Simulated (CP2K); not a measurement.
**C2H9GaN− ([Ga(NMe2)H3]-) at PM6**

What is the vertical ionisation energy of C2H9GaN− ([Ga(NMe2)H3]-) at PM6? 

The results are computed with CP2K 2026.2.

5 further runs of the same task are left out: 4 that didn't finish, 1 set aside as unsound or not needed.

## (1) The structure to begin with

C2H9GaN− has 13 atoms, charge -1, and is taken as a singlet. As SMILES, `[H][Ga-]([H])([H])[N](C)C`. The shape comes from GFN1-xTB, which is rough for such elements, and wasn't checked as a minimum.

Bond lengths: Ga1–N2 2.023 Å, N2–C3 1.465 Å, N2–C4 1.465 Å, C3–H5 1.102 Å, C3–H6 1.096 Å, C3–H7 1.105 Å, C4–H8 1.096 Å, C4–H9 1.105 Å, C4–H10 1.102 Å, Ga1–H11 1.576 Å, Ga1–H12 1.576 Å, Ga1–H13 1.584 Å. Some angles: Ga1–N2–C3 121.6°, Ga1–N2–C4 121.4°, C3–N2–C4 108.8°, N2–Ga1–H11 105.0°, N2–Ga1–H12 105.0°, N2–Ga1–H13 110.2°, N2–C3–H5 111.3°, N2–C3–H6 109.5°, N2–C3–H7 113.0°, N2–C4–H8 109.5°.

## (2) Energy and forces at PM6

Contents of gas.inp:

```
&GLOBAL
    PROJECT gas
    RUN_TYPE ENERGY_FORCE
    PRINT_LEVEL MEDIUM
&END

&FORCE_EVAL
    METHOD QUICKSTEP
    &DFT
        CHARGE -1
        &QS
            METHOD PM6
            EPS_DEFAULT 1.0E-10
            &SE
                &COULOMB
                    CUTOFF [angstrom] 50
                    RC_RANGE [angstrom] 0
                &END
                &EXCHANGE
                    CUTOFF [angstrom] 50
                    RC_RANGE [angstrom] 0
                &END
            &END
        &END
        # isolated system
        &POISSON
            PERIODIC NONE
            POISSON_SOLVER ANALYTIC
        &END
        &SCF
            SCF_GUESS ATOMIC
            EPS_SCF 1.0E-07
            MAX_SCF 40
            &OT
                MINIMIZER DIIS
                PRECONDITIONER FULL_ALL
            &END
            &OUTER_SCF
                EPS_SCF 1.0E-07
                MAX_SCF 5
            &END
        &END
        &PRINT
            &MOMENTS
                PERIODIC F
                REFERENCE COM
                MAX_MOMENT 1
            &END
            &MO_CUBES
                NLUMO 1
                NHOMO -1
                WRITE_CUBE F
            &END
            &HIRSHFELD OFF
            &END
        &END
    &END
    &SUBSYS
        # vacuum box
        &CELL
            ABC 13.7 12.7 14.2
            PERIODIC NONE
        &END
        &COORD
            Ga    -0.015000    -0.029370    -1.881070
            N      0.140960     0.257910     0.115050
            C      1.067970    -0.528770     0.932940
            C     -1.025050     0.608720     0.929480
            H      1.378130     0.027200     1.832670
            H      1.968530    -0.753430     0.350790
            H      0.636760    -1.487020     1.274200
            H     -1.703790     1.238300     0.343430
            H     -1.593520    -0.274110     1.273320
            H     -0.729740     1.175500     1.827570
            H      1.470570    -0.071560    -2.405460
            H     -0.815600     1.220300    -2.411290
            H     -0.780210    -1.383670    -2.181630
        &END
        &TOPOLOGY
            &CENTER_COORDINATES
            &END
        &END
    &END
    &PRINT
        &FORCES ON
        &END
    &END
&END
```

On the command line:

```console
OMP_NUM_THREADS=1 cp2k.psmp -i gas.inp > gas.out 2>&1
```

The log of the run:

```text
CP2K| version string:                                       CP2K version 2026.2
 CP2K| Input file name                                                   gas.inp

 GLOBAL| Basis set file name                                           BASIS_SET
 GLOBAL| Potential file name                                           POTENTIAL
 GLOBAL| Coordinate file name                                      __STD_INPUT__
 GLOBAL| Method name                                                        CP2K
 GLOBAL| Project name                                                        gas
 GLOBAL| Run type                                                   ENERGY_FORCE
 GLOBAL| FFT library                                                       FFTW3
 GLOBAL| Diagonalization library                                       ScaLAPACK
 GLOBAL| Global print level                                               MEDIUM
 GLOBAL| Total number of message passing processes                             1
 GLOBAL| Number of threads for this process                                    1
 GLOBAL| CPU model name                                                  UNKNOWN

 CELL| Volume [angstrom^3]:                                          2470.658000
 CELL| Vector a [angstrom]:      13.700     0.000     0.000   |a| =    13.700000
 CELL| Vector b [angstrom]:       0.000    12.700     0.000   |b| =    12.700000
 CELL| Vector c [angstrom]:       0.000     0.000    14.200   |c| =    14.200000
 CELL| Angle (b,c), alpha [degree]:                                    90.000000
 CELL| Angle (a,c), beta  [degree]:                                    90.000000
 CELL| Angle (a,b), gamma [degree]:                                    90.000000
 CELL| Numerically orthorhombic:                                             YES
 CELL| Periodicity                                                          NONE

 GENERATE|  Preliminary Number of Bonds generated:                             0
 GENERATE|  Achieved consistency in connectivity generation.

                                   2008 - 2015

 SEMIEMPIRICAL|                             Coulomb Integral cutoff/taper values
 SEMIEMPIRICAL| Cutoff [a.u.]                                             94.486
 SEMIEMPIRICAL| Taper  [a.u.]                                             94.486
 SEMIEMPIRICAL| Range  [a.u.]                                              0.000

 SEMIEMPIRICAL|                            Exchange Integral cutoff/taper values
 SEMIEMPIRICAL| Cutoff [a.u.]                                             94.486
 SEMIEMPIRICAL| Taper  [a.u.]                                             94.486
 SEMIEMPIRICAL| Range  [a.u.]                                              0.000

 ATOMIC KIND INFORMATION

  1. Atomic kind: Ga                                    Number of atoms:       1

     Orbital Basis Set                                            Gallium_STO-6G

       Number of orbital shell sets:                                           2
       Number of orbital shells:                                               2
       Number of primitive Cartesian functions:                               12
       Number of Cartesian basis functions:                                    4
       Number of spherical basis functions:                                    4
       Norm type:                                                              2

     AE Potential information for                                        Gallium
       Gaussian exponent of the core charge distribution:               1.259763
       Electronic configuration (s p d ...):                       2   1   0   0

  2. Atomic kind: N                                     Number of atoms:       1

     Orbital Basis Set                                           Nitrogen_STO-6G

       Number of orbital shell sets:                                           2
       Number of orbital shells:                                               2
       Number of primitive Cartesian functions:                               12
       Number of Cartesian basis functions:                                    4
       Number of spherical basis functions:                                    4
       Norm type:                                                              2

     AE Potential information for                                       Nitrogen
       Gaussian exponent of the core charge distribution:               3.555556
       Electronic configuration (s p d ...):                       2   3   0   0

  3. Atomic kind: C                                     Number of atoms:       2

     Orbital Basis Set                                             Carbon_STO-6G

       Number of orbital shell sets:                                           2
       Number of orbital shells:                                               2
       Number of primitive Cartesian functions:                               12
       Number of Cartesian basis functions:                                    4
       Number of spherical basis functions:                                    4
       Norm type:                                                              2

     AE Potential information for                                         Carbon
       Gaussian exponent of the core charge distribution:               3.373250
       Electronic configuration (s p d ...):                       2   2   0   0

  4. Atomic kind: H                                     Number of atoms:       9

     Orbital Basis Set                                           Hydrogen_STO-6G

       Number of orbital shell sets:                                           1
       Number of orbital shells:                                               1
       Number of primitive Cartesian functions:                                6
       Number of Cartesian basis functions:                                    1
       Number of spherical basis functions:                                    1
       Norm type:                                                              2

     AE Potential information for                                       Hydrogen
       Gaussian exponent of the core charge distribution:              12.500000
       Electronic configuration (s p d ...):                       1   0   0   0

 MOLECULE KIND INFORMATION

 All atoms are their own molecule, skipping detailed information

 TOTAL NUMBERS AND MAXIMUM NUMBERS

  Total number of            - Atomic kinds:                                   4
                             - Atoms:                                         13
                             - Shell sets:                                    17
                             - Shells:                                        17
                             - Primitive Cartesian functions:                102
                             - Cartesian basis functions:                     25
                             - Spherical basis functions:                     25

  Maximum angular momentum of the orbital basis functions:                     1

 MODULE QUICKSTEP: ATOMIC COORDINATES IN ANGSTROM

   Atom Kind Element         X             Y             Z       Z(eff)     Mass
      1    1 Ga   31      6.702630      6.444990      5.508240   3.0000  69.7230
      2    2 N     7      6.858590      6.732270      7.504360   5.0000  14.0067
      3    3 C     6      7.785600      5.945590      8.322250   4.0000  12.0107
[... 9 lines of this table left out ...]
     13    4 H     1      5.937420      5.090690      5.207680   1.0000   1.0079

 SCF PARAMETERS         Density guess:                                    ATOMIC
                        --------------------------------------------------------
                        max_scf:                                              40
                        max_scf_history:                                       0
                        max_diis:                                              4
                        --------------------------------------------------------
                        eps_scf:                                        1.00E-07
                        eps_scf_history:                                0.00E+00
                        eps_diis:                                       0.00E+00
                        eps_eigval:                                     1.00E-05
                        --------------------------------------------------------
                        level_shift [a.u.]:                             0.000000
                        --------------------------------------------------------
                        Outer loop SCF in use
                        No variables optimised in outer loop
                        eps_scf                                         1.00E-07
                        max_scf                                                5
                        No outer loop optimization
                        step_size                                       5.00E-01

 PW_GRID| Information for grid number                                          1
 PW_GRID| Cutoff [a.u.]                                                      1.0
 PW_GRID| spherical cutoff:                                                   NO
 PW_GRID|   Bounds   1             -6       5                Points:          12
 PW_GRID|   Bounds   2             -6       5                Points:          12
 PW_GRID|   Bounds   3             -7       7                Points:          15
 PW_GRID| Volume element (a.u.^3)   7.719         Volume (a.u.^3)     16672.8268
 PW_GRID| Grid span                                                    FULLSPACE

 POISSON| Solver                                                        ANALYTIC
 POISSON| Periodicity                                                       NONE

 Extrapolation method: initial_guess

 Number of electrons:                                                         26
 Number of occupied orbitals:                                                 13
 Number of molecular orbitals:                                                13

 Number of orbital functions:                                                 25
 Number of independent orbital functions:                                     25

 SCF WAVEFUNCTION OPTIMIZATION

  ----------------------------------- OT ---------------------------------------
  Minimizer      : DIIS                : direct inversion
                                         in the iterative subspace
                                         using   7 DIIS vectors
                                         safer DIIS on
  Preconditioner : FULL_ALL            : diagonalization, state selective
  Precond_solver : DEFAULT
  stepsize       :    0.15000000                  energy_gap     :    0.08000000
  eps_taylor     :   0.10000E-15                  max_taylor     :             4
  ----------------------------------- OT ---------------------------------------

  Step     Update method      Time    Convergence         Total energy    Change
  ------------------------------------------------------------------------------
     1 OT DIIS     0.15E+00    0.0     0.45201671       -16.5535533761 -1.66E+01
     2 OT DIIS     0.15E+00    0.0     0.30356578       -18.1716544905 -1.62E+00
     3 OT DIIS     0.15E+00    0.0     0.28473654       -19.1338123156 -9.62E-01
[... 36 lines of this table left out ...]
    40 OT DIIS     0.15E+00    0.0     0.00148051       -22.3153962419 -1.45E-04

  Leaving inner SCF loop after reaching    40 steps.

  Core-core repulsion energy [eV]:                           1626.40934019184238
  Core Hamiltonian energy [eV]:                              -957.55963856385188
  Two-electron integral energy [eV]:                        -2552.16502935490689
  Electronic energy [eV]:                                   -2233.64215324130555

  Total energy [eV]:                                         -607.23281304946306

  Atomic reference energy [eV]:                               606.65518987670248
  Heat of formation [kcal/mol]:                               -13.32030785962515

  outer SCF iter =    1 RMS gradient =   0.15E-02 energy =        -22.3153962419

  ----------------------------------- OT ---------------------------------------
  Minimizer      : DIIS                : direct inversion
                                         in the iterative subspace
                                         using   7 DIIS vectors
                                         safer DIIS on
  Preconditioner : FULL_ALL            : diagonalization, state selective
  Precond_solver : DEFAULT
  stepsize       :    0.15000000                  energy_gap     :    0.08000000
  eps_taylor     :   0.10000E-15                  max_taylor     :             4
  ----------------------------------- OT ---------------------------------------

  Step     Update method      Time    Convergence         Total energy    Change
  ------------------------------------------------------------------------------
     1 OT DIIS     0.15E+00    0.0     0.01363839       -22.3155162711 -1.20E-04
     2 OT DIIS     0.15E+00    0.0     0.00852822       -22.3228583720 -7.34E-03
     3 OT DIIS     0.15E+00    0.0     0.00215429       -22.3277546777 -4.90E-03
[... 8 lines of this table left out ...]
    12 OT DIIS     0.15E+00    0.0     0.00000007       -22.3281925146 -6.38E-12

  *** SCF run converged in    12 steps ***

  Core-core repulsion energy [eV]:                           1626.40934019184238
  Core Hamiltonian energy [eV]:                              -959.85716832423975
  Two-electron integral energy [eV]:                        -2548.26637840836611
  Electronic energy [eV]:                                   -2233.99035752842246

  Total energy [eV]:                                         -607.58101733658054

  Atomic reference energy [eV]:                               606.65518987670248
  Heat of formation [kcal/mol]:                               -21.35009011416845

  outer SCF iter =    2 RMS gradient =   0.67E-07 energy =        -22.3281925146
  outer SCF loop converged in   2 iterations or   52 steps

 POPULATION ANALYSIS

  # Atom   Element   Kind        Atomic population                    Net charge
       1      Ga        1                 4.031217                     -1.031217
       2      N         2                 5.358375                     -0.358375
       3      C         3                 4.259782                     -0.259782
[... 9 lines of this table left out ...]
      13      H         4                 0.893135                      0.106865
 # Total charge                          26.000000                     -1.000000

 SE_DIPOLE| Dipole type                                             non-periodic
 SE_DIPOLE| Moment [a.u.]           0.16286726       0.29838325      -0.80235170
 SE_DIPOLE| Moment [Debye]          0.41396723       0.75841450      -2.03937441
 SE_DIPOLE| Derivative [a.u.]       0.00000000       0.00000000       0.00000000

 *** WARNING in qs_scf_post_se.F:140 :: Printing of MO cube files not ***
 *** implemented for Semi-Empirical method.                           ***

 ENERGY| Total FORCE_EVAL ( QS ) energy [hartree]            -22.328192514553024

 FORCES| Atomic forces [hartree/bohr]
 FORCES|   Atom     x               y               z               |f|
 FORCES|      1 -5.37353558E-03 -1.00356829E-02 -1.56381695E-02   1.93427548E-02
 FORCES|      2  1.39804330E-02  2.53798172E-02 -9.75999486E-03   3.05752372E-02
 FORCES|      3 -1.00992277E-03 -1.40469192E-02 -6.96944956E-03   1.57133418E-02
[... 10 lines of this table left out ...]
 FORCES| Sum    -7.63278329E-16 -3.98986399E-16 -2.12330153E-15
 FORCES| Total atomic force                                       2.29133004E-15

 MEMORY| Estimated peak process memory [MiB]                                 139

 -------------------------------------------------------------------------------
 ----                             MULTIGRID INFO                            ----
 -------------------------------------------------------------------------------
 total grid count     :          1806              cutoff [a.u.]            1.00

 -------------------------------------------------------------------------------
 -                                                                             -
 -                                T I M I N G                                  -
 -                                                                             -
 -------------------------------------------------------------------------------
 SUBROUTINE                       CALLS  ASD         SELF TIME        TOTAL TIME
                                MAXIMUM       AVERAGE  MAXIMUM  AVERAGE  MAXIMUM
 CP2K                                 1  1.0    0.004    0.004    0.611    0.611
 qs_forces                            1  2.0    0.000    0.000    0.600    0.600
 qs_energies                          1  3.0    0.000    0.000    0.597    0.597
 scf_env_do_scf                       1  4.0    0.000    0.000    0.593    0.593
 scf_env_do_scf_inner_loop           52  5.0    0.003    0.003    0.578    0.578
 qs_scf_new_mos                      52  6.0    0.000    0.000    0.521    0.521
 qs_scf_loop_do_ot                   52  7.0    0.000    0.000    0.520    0.520
 ot_scf_mini                         52  8.0    0.001    0.001    0.496    0.496
 dbcsr_multiply_generic            1170 11.3    0.029    0.029    0.452    0.452
 ot_mini                             52  9.0    0.000    0.000    0.339    0.339
 qs_ot_get_derivative                52 10.0    0.000    0.000    0.261    0.261
 make_m2s                          2340 12.3    0.014    0.014    0.189    0.189
 qs_ot_get_derivative_diag           47 11.0    0.001    0.001    0.181    0.181
 multiply_cannon                   1170 12.3    0.070    0.070    0.125    0.125
 qs_ot_get_p                         54  8.9    0.000    0.000    0.117    0.117
 -------------------------------------------------------------------------------

 -------------------------------------------------------------------------------
```

Wall time 1 s (1 thread of Arm Neoverse N1, shared host); peak memory 0.14 GiB.

(Part 1 of 2 ends here.)
